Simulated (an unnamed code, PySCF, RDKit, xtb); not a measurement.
**Isomers of SnI2F2, a sample narrowed down**

A sample of isomers of SnI2F2 is drawn. Aim: find which of them has the lowest free energy at 298.15 K, then its properties. The sample is small against all isomers, and the most stable one of this formula need not be in it.

The funnel: GFN2-xTB relaxations, single points with a density functional, relaxations at PBE0-D4/def2-SVP, harmonic vibrations, and a last energy at a higher level. All values are calculated.

**1. Possible bonding patterns**

Isomers were drawn by moving bonds and hydrogen atoms under normal valences; this is a sample, not all of them. O–O, O–halogen and N–halogen bonds and N–N–N chains are not drawn. That gives 1 candidate.

| label | SMILES | spin |
| --- | --- | --- |
| c908 | [F][Sn]([F])([I])[I] | singlet |

Candidates are built by distance geometry, with a force field where one applies, in up to four conformers (letters a to d).

**2. Cheap relaxation of all starts**

All 2 starts are relaxed the same way. One of them, c908b (drawn by moving bonds, embedded by distance geometry and UFF), in full:

Input file start.xyz:

```xyz
5
c908b
F      0.520395    -1.334375     0.401107
F      2.546714     1.095339     0.853954
I      1.617604    -0.786448     4.075569
I     -1.092756     1.887735     1.753861
Sn     0.997423     0.170199     1.558685
```

Launch:

```bash
$ xtb start.xyz --gfn 2 --opt
```

Standard output, shortened:

```text
* xtb version 6.7.1
[...]
          :  # basis functions                  38          :
[...]
          :  # electrons                        32          :
[...]
          :  Hamiltonian                  GFN2-xTB          :
[...]
          :  net charge                          0          :
          :  unpaired electrons                  0          :
[...]
   *** convergence criteria satisfied after 20 iterations ***
[...]
   *** GEOMETRY OPTIMIZATION CONVERGED AFTER 11 ITERATIONS ***
[...]
   *** convergence criteria satisfied after 3 iterations ***
[...]
         ::                     SUMMARY                     ::
         :::::::::::::::::::::::::::::::::::::::::::::::::::::
         :: total energy             -19.349310518030 Eh    ::
         :: gradient norm              0.000147019550 Eh/a0 ::
         :: HOMO-LUMO gap              1.616755625496 eV    ::
         ::.................................................::
         :: SCC energy               -19.358973003826 Eh    ::
         :: -> isotropic ES            0.000052519627 Eh    ::
         :: -> anisotropic ES         -0.001691324788 Eh    ::
         :: -> anisotropic XC         -0.005866974802 Eh    ::
         :: -> dispersion             -0.005456451577 Eh    ::
         :: repulsion energy           0.009662485796 Eh    ::
         :: add. restraining           0.000000000000 Eh    ::
         :: total charge               0.000000000000 e     ::
         :::::::::::::::::::::::::::::::::::::::::::::::::::::
[...]
        16        2.0000           -0.4743481             -12.9077 (HOMO)
        17                         -0.4149334             -11.2909 (LUMO)
[...]
     #   Z          covCN         q      C6AA      α(0)
     1   9          0.704    -0.294    12.267     4.136
     2   9          0.704    -0.294    12.267     4.136
     3  53          0.872     0.012   370.833    33.243
     4  53          0.872     0.012   370.842    33.244
     5  50          3.152     0.564   348.202    36.158
[...]
     #   Z sym  total        # sym  WBO       # sym  WBO       # sym  WBO
 ---------------------------------------------------------------------------
     1   9      1.165 --     5      0.750     4      0.160     3      0.160
     2   9      1.165 --     5      0.750     4      0.160     3      0.160
     3  53      1.320 --     5      0.718     4      0.281     1      0.160
                             2      0.160
     4  53      1.320 --     5      0.718     3      0.281     1      0.160
                             2      0.160
     5  50      2.935 --     2      0.750     1      0.750     3      0.718
                             4      0.718
 ---------------------------------------------------------------------------
[...]
molecular dipole:
                 x           y           z       tot (Debye)
 q only:       -0.683       0.355       1.210
   full:       -0.218       0.115       0.378       1.146
molecular quadrupole (traceless):
[...]
          | TOTAL ENERGY              -19.349310518030 Eh   |
          | GRADIENT NORM               0.000147019550 Eh/α |
          | HOMO-LUMO GAP               1.616755625496 eV   |
           -------------------------------------------------
[...]
```

**3. Distinct minima at GFN2-xTB**

2 of the 2 relaxations converged; 1 ended on a minimum already found. 1 distinct structure remains:

| label | start | SMILES after | spin | energy (kcal/mol) |
| --- | --- | --- | --- | --- |
| c908b | drawn | [F][Sn]([F])([I])[I] | singlet | 0.0 |

**4. Second filter: single points**

A choice of the minima (the low ones first, few conformers of a pattern, up to a cap) and the lowest that fell apart get a single point at r2SCAN-D4/def2-SVP on the tight-binding geometry, and one at HF/STO-3G for comparison. The lowest singlets are also tried as triplets at the same geometry (label ending in t). The first, c908b:

Input file input.yaml:

```yaml
basis:
  gaussian:
    orbitals: def2-SVP
crystal:
  periodic: [false, false, false]
  atoms:
    - {symbol: F, position_ang: [0.531427, -1.303354, 0.433352]}
    - {symbol: F, position_ang: [2.525370, 1.081387, 0.858663]}
    - {symbol: I, position_ang: [1.714944, -0.872354, 4.041108]}
    - {symbol: I, position_ang: [-1.123694, 1.932186, 1.624358]}
    - {symbol: Sn, position_ang: [0.941333, 0.194585, 1.685694]}
total_charge: 0
hamiltonian:
  xc: r2scan
  dispersion: d4
scf:
  lower_state_search: "off"
output: {orbitals: {seedname: orbitals}}
```

Launch:

```bash
$ dft run input.yaml --threads 2 --pin off --max-ram 5220MiB --events-out events.jsonl --progress --plain --runs-dir runs
```

Standard output, shortened:

```text
Warning: RAYON_NUM_THREADS=2 ignored (pool sized by the plan → 2); use --threads N
Functional definition: r2SCAN
  name "r2SCAN"
[...]
1219 factors; their error is unknown
[...]
mean field -27472.42604443 eV, -1009.5930356537 hartree, gradient 3.0e-6 eV, S^2 0.000000; 0 other end points of the search recorded, 0 dependent functions left out
reference -27472.42605479 eV, -1009.5930360344 hartree; 45, 45 occupied and 61, 61 virtual orbitals, 1219 factors
Total energy: -27472.47049720 eV, -1009.5946692629 hartree
Checks for a lower state left out: stability, starts, cluster_reference, orbital_swaps, neighbouring_geometries, increment
```

Run time: 2.5 s. Hardware: 2 threads of Arm Neoverse V2, shared host.

Relative energies in kcal/mol, each column from its lowest structure that stays in one piece:

| label | SMILES | spin | GFN2-xTB | HF/STO-3G | r2SCAN-D4/def2-SVP |
| --- | --- | --- | --- | --- | --- |
| c908b | [F][Sn]([F])([I])[I] | singlet | 0.0 | 0.0 | 0.0 |
| c908bt | [F][Sn]([F])([I])[I] | triplet | – | – | 63.9 |

**5. Refinement at PBE0-D4/def2-SVP**

2 candidates are relaxed at PBE0-D4/def2-SVP (chosen among the lowest in one piece, with other spins of them). The first, c908b:

Input file input.yaml:

```yaml
crystal:
  periodic: [false, false, false]
  atoms:
    - symbol: F
      position_ang: [0.531427, -1.303354, 0.433352]
    - symbol: F
      position_ang: [2.525370, 1.081387, 0.858663]
    - symbol: I
      position_ang: [1.714944, -0.872354, 4.041108]
    - symbol: I
      position_ang: [-1.123694, 1.932186, 1.624358]
    - symbol: Sn
      position_ang: [0.941333, 0.194585, 1.685694]
basis:
  gaussian: {orbitals: def2-SVP}
total_charge: 0
hamiltonian: {xc: {name: PBE0}, dispersion: d4}
scf: {lower_state_search: "off"}
relax: {f_tol: 0.003}
```

Launch:

```bash
$ dft run input.yaml --threads 2 --pin off --max-ram 5220MiB --events-out events.jsonl --progress --plain --runs-dir runs
```

Standard output, shortened:

```text
Warning: RAYON_NUM_THREADS=2 ignored (pool sized by the plan → 2); use --threads N
[...]
Functional definition: PBE0
  name "PBE0"
[...]
1401 factors; integrals over basis functions are off by at most 1.0e-4 eV
[...]
mean field -27461.80737237 eV, -1009.2028066531 hartree, gradient 6.4e-6 eV, S^2 0.000000; 0 other end points of the search recorded, 0 dependent functions left out
[...]
reference -27461.80739955 eV, -1009.2028076518 hartree; 45, 45 occupied and 61, 61 virtual orbitals, 1401 factors
relax step   1: F+E_penalty+E_count = -27461.98387469 eV  Δ(F+E_penalty+E_count) = +0.000e0 eV  max|allowed force component| = 1.262e0 eV/Å  Δτ_max = 0.0000 Å  (15 SCF iters, accepted)
[...]
relax step   3: F+E_penalty+E_count = -27462.14561122 eV  Δ(F+E_penalty+E_count) = -1.170e-2 eV  max|allowed force component| = 2.400e-2 eV/Å  Δτ_max = 0.0309 Å  (21 SCF iters, accepted)
[...]
relax step   4: F+E_penalty+E_count = -27462.14576293 eV  Δ(F+E_penalty+E_count) = -1.517e-4 eV  max|allowed force component| = 2.030e-3 eV/Å  Δτ_max = 0.0080 Å  (14 SCF iters, accepted)
Total energy: -27462.14579016 eV, -1009.2152432774 hartree
Atom 0 at     0.568645    -1.253258     0.445822 Å, force     0.001296     0.002030     0.000815 eV/Å
Atom 1 at     2.482065     1.035092     0.853899 Å, force    -0.001851    -0.001735     0.000143 eV/Å
Atom 2 at     1.654964    -0.815711     4.004671 Å, force    -0.000381     0.000651    -0.001870 eV/Å
Atom 3 at    -1.073349     1.880188     1.679730 Å, force     0.001655    -0.001343    -0.000228 eV/Å
Atom 4 at     0.957054     0.186139     1.659052 Å, force    -0.000718     0.000396     0.001140 eV/Å
Dipole moment:    -0.268840     0.139658     0.477401 e Å
Checks for a lower state left out: stability, starts, cluster_reference, orbital_swaps, neighbouring_geometries, increment
```

Wall time 13 s (2 threads of Arm Neoverse V2, shared host).

Energy change by step (eV): 0.0000, -0.1500, -0.1617, -0.1619.

After the run. Bond lengths: F1–Sn5 1.922 Å, F2–Sn5 1.922 Å, I3–Sn5 2.644 Å, I4–Sn5 2.644 Å. Angles: F1–Sn5–F2 103.1°, F1–Sn5–I3 109.2°, F1–Sn5–I4 109.2°, F2–Sn5–I3 109.2°, F2–Sn5–I4 109.2°, I3–Sn5–I4 116.0°.

**6. After refinement**

| label | spin | r2SCAN-D4/def2-SVP (kcal/mol) | PBE0-D4/def2-SVP, relaxed (kcal/mol) | time |
| --- | --- | --- | --- | --- |
| c908b | singlet | 0.0 | 0.0 | 13 s |
| c908bt | triplet | 63.9 | 45.4 | 5.1 min |

c908b: Bond lengths: F1–Sn5 1.922 Å, F2–Sn5 1.922 Å, I3–Sn5 2.644 Å, I4–Sn5 2.644 Å. Angles: F1–Sn5–F2 103.1°, F1–Sn5–I3 109.2°, F1–Sn5–I4 109.2°, F2–Sn5–I3 109.2°, F2–Sn5–I4 109.2°, I3–Sn5–I4 116.0°.

c908bt: Bond lengths: F1–Sn5 1.953 Å, F2–Sn5 1.941 Å, I3–Sn5 3.070 Å, I4–Sn5 2.862 Å. Angles: F1–Sn5–F2 101.5°, F1–Sn5–I3 151.5°, F1–Sn5–I4 103.2°, F2–Sn5–I3 106.8°, F2–Sn5–I4 102.5°, I3–Sn5–I4 67.6°.

**7. Vibrations and thermal terms**

The lowest few in one piece go on as finalists. Harmonic vibrations at PBE0-D4/def2-SVP test each finalist and give the zero-point energy and the thermal terms. The first, c908b:

Input file input.yaml:

```yaml
crystal:
  periodic: [false, false, false]
  atoms:
    - symbol: F
      position_ang: [0.568645, -1.253258, 0.445822]
    - symbol: F
      position_ang: [2.482065, 1.035092, 0.853899]
    - symbol: I
      position_ang: [1.654964, -0.815711, 4.004671]
    - symbol: I
      position_ang: [-1.073349, 1.880188, 1.679730]
    - symbol: Sn
      position_ang: [0.957054, 0.186139, 1.659052]
basis:
  gaussian: {orbitals: def2-SVP}
hamiltonian: {xc: pbe0, dispersion: d4}
total_charge: 0
phonons: {}
scf: {lower_state_search: off}
```

Launch:

```bash
$ dft run input.yaml --threads 2 --pin off --max-ram 5220MiB --events-out events.jsonl --progress --plain --runs-dir runs
```

Standard output, shortened:

```text
Warning: RAYON_NUM_THREADS=2 ignored (pool sized by the plan → 2); use --threads N
[... 2 set-up lines as earlier in the session ...]
[...]
1403 factors; integrals over basis functions are off by at most 1.1e-4 eV
[...]
mean field -27461.96325051 eV, -1009.2085350688 hartree, gradient 2.5e-6 eV, S^2 0.000000; 0 other end points of the search recorded, 0 dependent functions left out
[...]
reference -27461.96327773 eV, -1009.2085360693 hartree; 45, 45 occupied and 61, 61 virtual orbitals, 1403 factors
[...]
1403 factors; integrals over basis functions are off by at most 1.1e-4 eV
mean field -27461.96324705 eV, -1009.2085349420 hartree, gradient 1.8e-6 eV, S^2 0.000000; 0 other end points of the search recorded, 0 dependent functions left out
[...]
reference -27461.96327428 eV, -1009.2085359425 hartree; 45, 45 occupied and 61, 61 virtual orbitals, 1403 factors
[...]
mean field -27461.96316268 eV, -1009.2085318414 hartree, gradient 3.1e-6 eV, S^2 0.000000; 0 other end points of the search recorded, 0 dependent functions left out
[...]
reference -27461.96318990 eV, -1009.2085328417 hartree; 45, 45 occupied and 61, 61 virtual orbitals, 1403 factors
Total energy: -27462.14579870 eV, -1009.2152435914 hartree
Atom 0 at     0.568645    -1.253258     0.445822 Å, force     0.001290     0.002049     0.000818 eV/Å
Atom 1 at     2.482065     1.035092     0.853899 Å, force    -0.001873    -0.001733     0.000143 eV/Å
Atom 2 at     1.654964    -0.815711     4.004671 Å, force    -0.000384     0.000654    -0.001865 eV/Å
Atom 3 at    -1.073349     1.880188     1.679730 Å, force     0.001658    -0.001344    -0.000235 eV/Å
Atom 4 at     0.957054     0.186139     1.659052 Å, force    -0.000690     0.000374     0.001139 eV/Å
Dipole moment:    -0.268840     0.139659     0.477400 e Å
Vibrations: 52.35 102.28 104.96 145.53 162.78 203.54 250.71 646.76 658.59 cm⁻¹, zero-point energy 0.144288 eV
Checks for a lower state left out: stability, starts, cluster_reference, orbital_swaps, neighbouring_geometries, increment
```

Run time: 52 s. Hardware: 2 threads of Arm Neoverse V2, shared host.

**8. Zero-point energy and free-energy terms**

At 298.15 K and 1 atm, ideal gas, rigid rotor and harmonic oscillator:

| label | SMILES | spin | point group | lowest mode (cm⁻¹) | zero-point (kcal/mol) | G − E (kcal/mol) |
| --- | --- | --- | --- | --- | --- | --- |
| c908b | [F][Sn]([F])([I])[I] | singlet | C2v | 52 | 3.3 | -19.8 |
| c908bt | [F][Sn]([F])([I])[I] | triplet | C1 | 32 | 2.8 | -22.9 |

Chiral structures get −RT ln 2 for their mirror image.

**9. Energies at the top level**

Single points at CCSD(T)/def2-SVP + MP2/def2-TZVPP - MP2/def2-SVP on the refined geometries decide the order.

c908b, CCSD(T)/def2-SVP:

Input file input.yaml:

```yaml
basis:
  gaussian:
    orbitals: def2-SVP
crystal:
  periodic: [false, false, false]
  atoms:
    - {symbol: F, position_ang: [0.568645, -1.253258, 0.445822]}
    - {symbol: F, position_ang: [2.482065, 1.035092, 0.853899]}
    - {symbol: I, position_ang: [1.654964, -0.815711, 4.004671]}
    - {symbol: I, position_ang: [-1.073349, 1.880188, 1.679730]}
    - {symbol: Sn, position_ang: [0.957054, 0.186139, 1.659052]}
correlation:
  method: ccsd_t
  frozen_orbitals: {Sn: 4, F: 1, I: 4}
```

Launch:

```bash
$ dft run input.yaml --threads 2 --pin off --max-ram 5220MiB --events-out events.jsonl --progress --plain --runs-dir runs
```

Standard output, shortened:

```text
Warning: RAYON_NUM_THREADS=2 ignored (pool sized by the plan → 2); use --threads N
Functional definition: HF
  name "HF"
[...]
1262 factors; integrals over basis functions are off by at most 1.4e-4 eV
[...]
mean field -27361.26617662 eV, -1005.5079858585 hartree, gradient 2.7e-6 eV, S^2 0.000000; 0 other end points of the search recorded, 0 dependent functions left out
14 core orbitals not correlated: weight in the atoms' cores, before any rotation towards them, 1.000 or more for the frozen orbitals, at most 0.000 for the correlated occupied ones
reference -27361.26617662 eV, -1005.5079858585 hartree; 31, 31 occupied and 61, 61 virtual orbitals, 1262 factors
second order -19.38629199 eV of doubles, -0.00000000 eV of singles
cycle   1  -19.30098722 eV  change    8.5e-2 eV  update   1.2e-1
[...]
cycle   9  -19.81584138 eV  change    1.3e-6 eV  update   3.6e-5
perturbative correction -0.43093940 eV, -0.0158367309 hartree
Total energy: -27381.51295740 eV, -1006.2520413285 hartree
```

It took 11 s on 2 threads of Arm Neoverse V2, shared host.

**10. c908b at MP2/def2-TZVPP**

Input file input.yaml:

```yaml
crystal:
  periodic: [false, false, false]
  atoms:
    - symbol: F
      position_ang: [0.568645, -1.253258, 0.445822]
    - symbol: F
      position_ang: [2.482065, 1.035092, 0.853899]
    - symbol: I
      position_ang: [1.654964, -0.815711, 4.004671]
    - symbol: I
      position_ang: [-1.073349, 1.880188, 1.679730]
    - symbol: Sn
      position_ang: [0.957054, 0.186139, 1.659052]
basis:
  gaussian: {orbitals: def2-TZVPP}
correlation: {method: mp2, frozen_orbitals: {Sn: 4, F: 1, I: 4}}
```

Launch:

```bash
$ dft run input.yaml --threads 2 --pin off --max-ram 5220MiB --events-out events.jsonl --progress --plain --runs-dir runs
```

Standard output:

```text
Warning: RAYON_NUM_THREADS=2 ignored (pool sized by the plan → 2); use --threads N
[... 2 set-up lines as earlier in the session ...]
  exchange = exact_x
  correlation = 0
1852 factors; integrals over basis functions are off by at most 8.7e-4 eV
mean field evaluation 1: about -27365.5231 eV, gradient 4.5e1 eV
mean field evaluation 2: about -27365.6452 eV, gradient 4.5e1 eV
mean field evaluation 4: about -27369.2412 eV, gradient 2.3e0 eV
mean field evaluation 8: about -27369.2849 eV, gradient 3.9e-1 eV
mean field evaluation 16: about -27369.2854 eV, gradient 1.1e-6 eV
mean field -27369.28541486 eV, -1005.8026874281 hartree, gradient 1.1e-6 eV, S^2 0.000000; 0 other end points of the search recorded, 0 dependent functions left out
14 core orbitals not correlated: weight in the atoms' cores, before any rotation towards them, 1.000 or more for the frozen orbitals, at most 0.000 for the correlated occupied ones
reference -27369.28541486 eV, -1005.8026874281 hartree; 31, 31 occupied and 167, 167 virtual orbitals, 1852 factors
second order -48.94849559 eV of doubles, -0.00000000 eV of singles
Total energy: -27418.23391045 eV, -1007.6015114628 hartree
```

Wall time 7.8 s (2 threads of Arm Neoverse V2, shared host); peak memory 0.65 GiB.

**11. c908bt at CCSD(T)/def2-SVP**

Input file input.yaml:

```yaml
basis:
  gaussian:
    orbitals: def2-SVP
crystal:
  periodic: [false, false, false]
  atoms:
    - symbol: F
      position_ang: [0.558180, -1.053682, -0.258620]
    - symbol: F
      position_ang: [2.550375, 0.968750, 0.756491]
    - symbol: I
      position_ang: [1.143008, 0.012638, 4.464291]
    - symbol: I
      position_ang: [-0.897385, 1.405001, 2.269688]
    - symbol: Sn
      position_ang: [1.235202, -0.300257, 1.411325]
magnetization:
  spin_polarized: true
  initial_magnetization: 2
correlation:
  method: ccsd_t
  frozen_orbitals: {Sn: 4, F: 1, I: 4}
scf:
  omitted_lower_state_checks: [cluster_reference]
```

Launch:

```bash
$ dft run input.yaml --threads 2 --pin off --max-ram 5220MiB --events-out events.jsonl --progress --plain --runs-dir runs
```

Standard output, shortened:

```text
Warning: RAYON_NUM_THREADS=2 ignored (pool sized by the plan → 2); use --threads N
[... 2 set-up lines as earlier in the session ...]
[...]
1265 factors; integrals over basis functions are off by at most 1.5e-4 eV
[...]
mean field -27359.00377529 eV, -1005.4248441433 hartree, gradient 4.1e-6 eV, S^2 2.031756; 6 other end points of the search recorded, 0 dependent functions left out
14 core orbitals not correlated: weight in the atoms' cores, before any rotation towards them, 1.000 or more for the frozen orbitals, at most 0.000 for the correlated occupied ones
reference -27359.00377529 eV, -1005.4248441433 hartree; 32, 30 occupied and 60, 62 virtual orbitals, 1265 factors
second order -19.11900336 eV of doubles, -0.00000000 eV of singles
cycle   1  -19.06498467 eV  change    5.4e-2 eV  update   1.3e-1
[...]
cycle  13  -19.65701467 eV  change   -3.2e-5 eV  update   3.6e-5
perturbative correction -0.46615469 eV, -0.0171308689 hartree
Total energy: -27379.12694466 eV, -1006.1643569773 hartree
Checks for a lower state left out: cluster_reference
```

Run time: 2.2 min. Hardware: 2 threads of Arm Neoverse V2, shared host; peak memory 1.6 GiB.

**12. The ranking**

Energies in kcal/mol from c908b; G adds the thermal terms to the CCSD(T)/def2-SVP + MP2/def2-TZVPP - MP2/def2-SVP energy. The columns left of the relaxed level are at the tight-binding geometries.

| label | SMILES | spin | r2SCAN-D4/def2-SVP | PBE0-D4/def2-SVP | HF/def2-SVP | MP2/def2-SVP | CCSD(T)/def2-SVP + MP2/def2-TZVPP - MP2/def2-SVP | G | share at equilibrium | T1 |
| --- | --- | --- | --- | --- | --- | --- | --- | --- | --- | --- |
| c908b | [F][Sn]([F])([I])[I] | singlet | 0.0 | 0.0 | 0.0 | 0.0 | 0.0 | 0.0 | 100.0 % | 0.010 |
| c908bt | [F][Sn]([F])([I])[I] | triplet | 63.9 | 45.4 | 52.2 | 58.3 | 55.2 | 52.1 | < 0.1 % | 0.016 |

Lowest found: c908b, `[F][Sn]([F])([I])[I]`, a singlet of point group C2v. Bond lengths: F1–Sn5 1.922 Å, F2–Sn5 1.922 Å, I3–Sn5 2.644 Å, I4–Sn5 2.644 Å. Angles: F1–Sn5–F2 103.1°, F1–Sn5–I3 109.2°, F1–Sn5–I4 109.2°, F2–Sn5–I3 109.2°, F2–Sn5–I4 109.2°, I3–Sn5–I4 116.0°.

```xyz
5

F     0.5686   -1.2533    0.4458
F     2.4821    1.0351    0.8539
I     1.6550   -0.8157    4.0047
I    -1.0733    1.8802    1.6797
Sn    0.9571    0.1861    1.6591
```

[end of part 1 of 2]
